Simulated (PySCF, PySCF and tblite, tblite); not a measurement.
# C₅H₁₁AlS: conformers and averaged spectra

Aim: find the conformers of C₅H₁₁AlS (`[CH3][Al]1[CH2]CCC[S]1`), weigh them, and average their properties.

Computed with tblite 0.8.0 (tight binding) and PySCF 2.14.0 (DFT, with response routines of our own); each step states its level. Atoms count from 0 throughout.

## 1. The starting structure

18 atoms, charge 0, multiplicity 1; geometry from: UFF geometry.

Bonds of the start (Å): Al1–C2 1.97, Al1–S6 2.25, C0–Al1 2.01, C0–H7 1.10, C0–H8 1.11, C0–H9 1.12, C2–C3 1.53, C2–H10 1.12, C2–H11 1.10, C3–C4 1.55, C3–H12 1.12, C3–H13 1.12, C4–C5 1.54, C4–H14 1.12, C4–H15 1.12, C5–H16 1.10, C5–H17 1.12, C5–S6 1.84.

## 2. GFN2-xTB relaxation, conformer 1

Job settings and geometry (Å):

```
{"job": {"xc": "GFN2-xTB", "basis": "xTB", "kind": "relax"}, "charge": 0, "multiplicity": 1}
C      2.824700    -0.553000    -0.448300
Al     1.113400     0.033600    -1.315500
C      0.122100     1.520200    -0.476700
C     -0.861900     0.994200     0.567200
C     -1.878000    -0.036800     0.025100
C     -1.268900    -1.428000    -0.244500
S     -0.399100    -1.537700    -1.857200
H      3.312100    -1.314800    -1.074400
H      3.495100     0.320500    -0.334300
H      2.588700    -0.978100     0.556300
H     -0.452800     2.053900    -1.277800
H      0.826400     2.227400    -0.010800
H     -1.431200     1.852600     0.996700
H     -0.289800     0.538700     1.418900
H     -2.357000     0.364600    -0.905400
H     -2.685100    -0.153600     0.786700
H     -2.085800    -2.169200    -0.260600
H     -0.581700    -1.728100     0.583500
```

Launch:

```console
> OMP_NUM_THREADS=1 python ens_run.py task.json out
```

One launch serves the whole session.

Output:

```text
step      E/eV     max force
  0    -560.83663    1.295
  1    -560.93467    1.109
  2    -561.02255    0.720
  3    -561.05354    0.505
  4    -561.07895    0.303
  5    -561.09172    0.263
  6    -561.10316    0.266
  7    -561.10913    0.176
  8    -561.11306    0.173
  9    -561.11605    0.181
 10    -561.11965    0.178
 11    -561.12376    0.191
 12    -561.12751    0.149
 13    -561.12988    0.106
 14    -561.13140    0.083
 15    -561.13300    0.129
 16    -561.13524    0.158
 17    -561.13792    0.145
 18    -561.14047    0.136
 19    -561.14277    0.109
 20    -561.14542    0.131
 21    -561.14872    0.157
 22    -561.15204    0.136
 23    -561.15463    0.112
 24    -561.15656    0.091
 25    -561.15845    0.148
 26    -561.16051    0.147
 27    -561.16234    0.102
 28    -561.16387    0.102
 29    -561.16562    0.115
 30    -561.16804    0.168
 31    -561.17080    0.150
 32    -561.17324    0.107
 33    -561.17524    0.105
 34    -561.17730    0.143
 35    -561.17992    0.176
 36    -561.18288    0.133
 37    -561.18530    0.095
 38    -561.18698    0.083
 39    -561.18839    0.121
 40    -561.18980    0.116
 41    -561.19108    0.095
 42    -561.19205    0.072
 43    -561.19295    0.083
 44    -561.19418    0.113
 45    -561.19565    0.132
 46    -561.19764    0.108
 47    -561.20053    0.149
 48    -561.20480    0.186
 49    -561.21017    0.212
 50    -561.21581    0.247
 51    -561.22148    0.186
 52    -561.22662    0.189
 53    -561.22976    0.245
 54    -561.23347    0.238
 55    -561.23721    0.171
 56    -561.24208    0.128
 57    -561.24450    0.143
 58    -561.24949    0.131
 59    -561.25293    0.140
 60    -561.25505    0.142
 61    -561.25810    0.122
 62    -561.26130    0.126
 63    -561.26310    0.138
 64    -561.26513    0.110
 65    -561.26788    0.105
 66    -561.27082    0.156
 67    -561.27335    0.131
 68    -561.27551    0.132
 69    -561.27727    0.100
 70    -561.27834    0.183
 71    -561.28032    0.107
 72    -561.28199    0.082
 73    -561.28377    0.070
 74    -561.28479    0.073
 75    -561.28579    0.076
 76    -561.28652    0.075
 77    -561.28723    0.066
 78    -561.28778    0.053
 79    -561.28828    0.049
 80    -561.28868    0.066
 81    -561.28903    0.066
 82    -561.28933    0.049
 83    -561.28961    0.035
 84    -561.28961    0.035
 85    -561.28972    0.028
 86    -561.28992    0.028
 87    -561.29000    0.028
 88    -561.29014    0.032
 89    -561.29026    0.032
 90    -561.29040    0.025
 91    -561.29053    0.029
 92    -561.29070    0.034
 93    -561.29087    0.037
 94    -561.29107    0.037
 95    -561.29126    0.036
 96    -561.29146    0.033
 97    -561.29164    0.031
 98    -561.29178    0.028
 99    -561.29186    0.022
100    -561.29193    0.020
101    -561.29200    0.024
102    -561.29208    0.026
103    -561.29215    0.019
104    -561.29221    0.019
105    -561.29228    0.017
106    -561.29236    0.025
107    -561.29246    0.025
108    -561.29258    0.031
109    -561.29269    0.025
110    -561.29276    0.017
111    -561.29282    0.017
112    -561.29288    0.023
113    -561.29296    0.025
114    -561.29307    0.025
115    -561.29318    0.026
116    -561.29329    0.025
117    -561.29338    0.030
118    -561.29346    0.023
119    -561.29353    0.017
120    -561.29358    0.014
121    -561.29362    0.018
122    -561.29364    0.014
123    -561.29366    0.009
124    -561.29368    0.006
125    -561.29369    0.009
126    -561.29370    0.009
127    -561.29371    0.008
128    -561.29372    0.008
129    -561.29374    0.012
130    -561.29376    0.016
131    -561.29379    0.016
132    -561.29384    0.019
133    -561.29389    0.019
134    -561.29394    0.014
135    -561.29399    0.018
136    -561.29404    0.020
137    -561.29410    0.022
138    -561.29414    0.014
139    -561.29416    0.010
140    -561.29418    0.009
141    -561.29420    0.013
142    -561.29423    0.015
143    -561.29426    0.012
144    -561.29428    0.011
145    -561.29430    0.012
146    -561.29433    0.020
147    -561.29439    0.024
148    -561.29445    0.025
149    -561.29451    0.015
150    -561.29455    0.013
151    -561.29459    0.020
152    -561.29464    0.024
153    -561.29470    0.016
154    -561.29475    0.020
155    -561.29479    0.014
156    -561.29484    0.020
157    -561.29487    0.028
158    -561.29495    0.032
159    -561.29500    0.021
160    -561.29505    0.017
161    -561.29509    0.016
162    -561.29512    0.013
163    -561.29514    0.016
164    -561.29515    0.010
165    -561.29516    0.009
166    -561.29518    0.012
167    -561.29519    0.013
168    -561.29521    0.008
169    -561.29522    0.009
170    -561.29524    0.010
171    -561.29527    0.014
172    -561.29529    0.018
173    -561.29532    0.014
174    -561.29534    0.012
175    -561.29536    0.009
176    -561.29537    0.009
177    -561.29539    0.012
178    -561.29542    0.015
179    -561.29545    0.017
180    -561.29548    0.016
181    -561.29552    0.015
182    -561.29556    0.018
183    -561.29561    0.029
184    -561.29569    0.039
185    -561.29579    0.038
186    -561.29590    0.030
187    -561.29593    0.032
188    -561.29603    0.019
189    -561.29607    0.019
190    -561.29611    0.012
191    -561.29613    0.011
192    -561.29615    0.011
193    -561.29617    0.009
194    -561.29618    0.009
195    -561.29619    0.007
196    -561.29620    0.010
197    -561.29621    0.008
198    -561.29622    0.012
199    -561.29624    0.010
200    -561.29625    0.011
201    -561.29627    0.010
202    -561.29629    0.011
203    -561.29630    0.007
204    -561.29631    0.009
205    -561.29632    0.009
206    -561.29633    0.010
207    -561.29635    0.011
208    -561.29636    0.012
209    -561.29637    0.010
210    -561.29638    0.011
211    -561.29640    0.014
212    -561.29642    0.010
213    -561.29641    0.025
214    -561.29644    0.009
215    -561.29644    0.006
216    -561.29646    0.008
217    -561.29647    0.007
218    -561.29648    0.008
219    -561.29649    0.007
220    -561.29651    0.006
221    -561.29650    0.019
222    -561.29652    0.006
223    -561.29652    0.006
224    -561.29654    0.017
225    -561.29655    0.005
226    -561.29655    0.005
227    -561.29656    0.005
228    -561.29657    0.005
229    -561.29657    0.008
230    -561.29658    0.007
231    -561.29658    0.006
232    -561.29659    0.005
233    -561.29659    0.005
234    -561.29659    0.005
235    -561.29660    0.004
236    -561.29660    0.006
237    -561.29661    0.009
238    -561.29662    0.008
239    -561.29662    0.006
240    -561.29662    0.005
241    -561.29663    0.007
242    -561.29664    0.008
243    -561.29664    0.008
244    -561.29666    0.008
245    -561.29667    0.008
246    -561.29668    0.009
247    -561.29669    0.008
248    -561.29671    0.008
249    -561.29672    0.013
250    -561.29673    0.011
251    -561.29674    0.007
252    -561.29675    0.009
253    -561.29676    0.007
254    -561.29677    0.008
255    -561.29677    0.008
256    -561.29678    0.005
257    -561.29678    0.004
258    -561.29678    0.003
```

Run time: 6.6 s. Hardware: 1 thread of Intel Xeon at 2.50GHz, shared host.

Relaxing gained 0.460 eV and moved the atoms by 0.80 Å on average (rms).

**GFN2-xTB relaxation, conformer 2**

Job settings and geometry (Å):

```
{"job": {"xc": "GFN2-xTB", "basis": "xTB", "kind": "relax"}, "charge": 0, "multiplicity": 1}
C      2.878200     0.622000    -0.789600
Al     1.457200    -0.261600     0.288100
C      0.021900    -1.243300    -0.640600
C     -1.225000    -1.265500     0.254800
C     -1.902800     0.098300     0.498600
C     -0.972500     1.296600     0.780500
S      0.419100     0.909300     1.913600
H      3.338500    -0.111100    -1.468400
H      2.416100     1.439000    -1.381300
H      3.640800     1.044000    -0.111600
H      0.355100    -2.277500    -0.846000
H     -0.226000    -0.742300    -1.605200
H     -0.959900    -1.718600     1.256100
H     -1.968800    -1.956100    -0.196700
H     -2.615300     0.000700     1.341400
H     -2.511900     0.350500    -0.393700
H     -1.569400     2.104900     1.257900
H     -0.583900     1.717100    -0.169700
```

Output:

```text
step      E/eV     max force
  0    -560.76308    1.329
  1    -560.84597    1.134
  2    -560.92481    0.735
  3    -560.96065    0.501
  4    -560.99139    0.370
  5    -561.00666    0.293
  6    -561.02033    0.270
  7    -561.02870    0.210
  8    -561.03627    0.212
  9    -561.04304    0.251
 10    -561.05123    0.269
 11    -561.06067    0.237
 12    -561.07004    0.221
 13    -561.07707    0.191
 14    -561.08152    0.139
 15    -561.08470    0.142
 16    -561.08791    0.133
 17    -561.09118    0.161
 18    -561.09400    0.131
 19    -561.09639    0.108
 20    -561.09862    0.136
 21    -561.10059    0.118
 22    -561.10206    0.117
 23    -561.10313    0.078
 24    -561.10418    0.113
 25    -561.10546    0.125
 26    -561.10689    0.106
 27    -561.10821    0.102
 28    -561.10946    0.079
 29    -561.11087    0.123
 30    -561.11259    0.134
 31    -561.11441    0.142
 32    -561.11604    0.093
 33    -561.11751    0.097
 34    -561.11911    0.103
 35    -561.12107    0.142
 36    -561.12342    0.159
 37    -561.12602    0.126
 38    -561.12860    0.126
 39    -561.13085    0.117
 40    -561.13280    0.133
 41    -561.13440    0.088
 42    -561.13552    0.084
 43    -561.13633    0.088
 44    -561.13716    0.067
 45    -561.13808    0.066
 46    -561.13866    0.073
 47    -561.13956    0.084
 48    -561.14038    0.074
 49    -561.14136    0.080
 50    -561.14227    0.071
 51    -561.14314    0.070
 52    -561.14410    0.078
 53    -561.14533    0.079
 54    -561.14679    0.098
 55    -561.14828    0.081
 56    -561.14950    0.085
 57    -561.15049    0.098
 58    -561.15162    0.095
 59    -561.15297    0.095
 60    -561.15421    0.092
 61    -561.15517    0.087
 62    -561.15616    0.101
 63    -561.15752    0.108
 64    -561.15938    0.119
 65    -561.16162    0.104
 66    -561.16364    0.099
 67    -561.16518    0.104
 68    -561.16654    0.104
 69    -561.16672    0.129
 70    -561.16892    0.085
 71    -561.16982    0.062
 72    -561.17102    0.070
 73    -561.17172    0.077
 74    -561.17269    0.078
 75    -561.17333    0.052
 76    -561.17381    0.057
 77    -561.17421    0.054
 78    -561.17511    0.082
 79    -561.17628    0.088
 80    -561.17721    0.065
 81    -561.17775    0.051
 82    -561.17813    0.041
 83    -561.17850    0.051
 84    -561.17885    0.051
 85    -561.17912    0.033
 86    -561.17912    0.033
 87    -561.17920    0.029
 88    -561.17943    0.026
 89    -561.17949    0.026
 90    -561.17958    0.020
 91    -561.17965    0.024
 92    -561.17976    0.031
 93    -561.17987    0.031
 94    -561.17996    0.024
 95    -561.18004    0.019
 96    -561.18011    0.022
 97    -561.18019    0.028
 98    -561.18030    0.034
 99    -561.18039    0.029
100    -561.18047    0.016
101    -561.18052    0.020
102    -561.18058    0.026
103    -561.18063    0.027
104    -561.18066    0.017
105    -561.18069    0.011
106    -561.18071    0.013
107    -561.18073    0.014
108    -561.18074    0.009
109    -561.18076    0.008
110    -561.18077    0.009
111    -561.18078    0.009
112    -561.18080    0.010
113    -561.18082    0.011
114    -561.18084    0.011
115    -561.18086    0.012
116    -561.18089    0.017
117    -561.18092    0.017
118    -561.18095    0.013
119    -561.18097    0.013
120    -561.18099    0.013
121    -561.18102    0.012
122    -561.18104    0.012
123    -561.18105    0.010
124    -561.18106    0.007
125    -561.18107    0.007
126    -561.18108    0.010
127    -561.18109    0.012
128    -561.18110    0.009
129    -561.18111    0.006
130    -561.18112    0.006
131    -561.18113    0.007
132    -561.18114    0.007
133    -561.18114    0.008
134    -561.18115    0.009
135    -561.18116    0.009
136    -561.18117    0.007
137    -561.18118    0.007
138    -561.18119    0.008
139    -561.18119    0.008
140    -561.18121    0.011
141    -561.18122    0.010
142    -561.18123    0.010
143    -561.18125    0.007
144    -561.18125    0.008
145    -561.18126    0.009
146    -561.18127    0.007
147    -561.18128    0.008
148    -561.18129    0.007
149    -561.18130    0.009
150    -561.18131    0.011
151    -561.18133    0.010
152    -561.18135    0.011
153    -561.18136    0.012
154    -561.18139    0.014
155    -561.18142    0.016
156    -561.18146    0.015
157    -561.18149    0.011
158    -561.18152    0.012
159    -561.18156    0.018
160    -561.18160    0.020
161    -561.18162    0.035
162    -561.18167    0.016
163    -561.18169    0.010
164    -561.18171    0.009
165    -561.18173    0.011
166    -561.18175    0.015
167    -561.18178    0.017
168    -561.18181    0.014
169    -561.18184    0.014
170    -561.18186    0.017
171    -561.18188    0.018
172    -561.18191    0.015
173    -561.18194    0.010
174    -561.18197    0.006
175    -561.18197    0.006
176    -561.18198    0.005
177    -561.18198    0.005
178    -561.18199    0.007
179    -561.18200    0.007
180    -561.18200    0.006
181    -561.18201    0.005
182    -561.18201    0.006
183    -561.18202    0.007
184    -561.18202    0.004
185    -561.18203    0.005
186    -561.18203    0.007
187    -561.18204    0.008
188    -561.18204    0.009
189    -561.18205    0.006
190    -561.18205    0.005
191    -561.18205    0.008
192    -561.18206    0.011
193    -561.18207    0.009
194    -561.18207    0.007
195    -561.18208    0.008
196    -561.18208    0.005
197    -561.18208    0.002
```

It took 5.6 s on 1 thread of Intel Xeon at 2.50GHz, shared host.

Relaxing gained 0.419 eV and moved the atoms by 0.53 Å on average (rms).

[end of part 1 of 2]
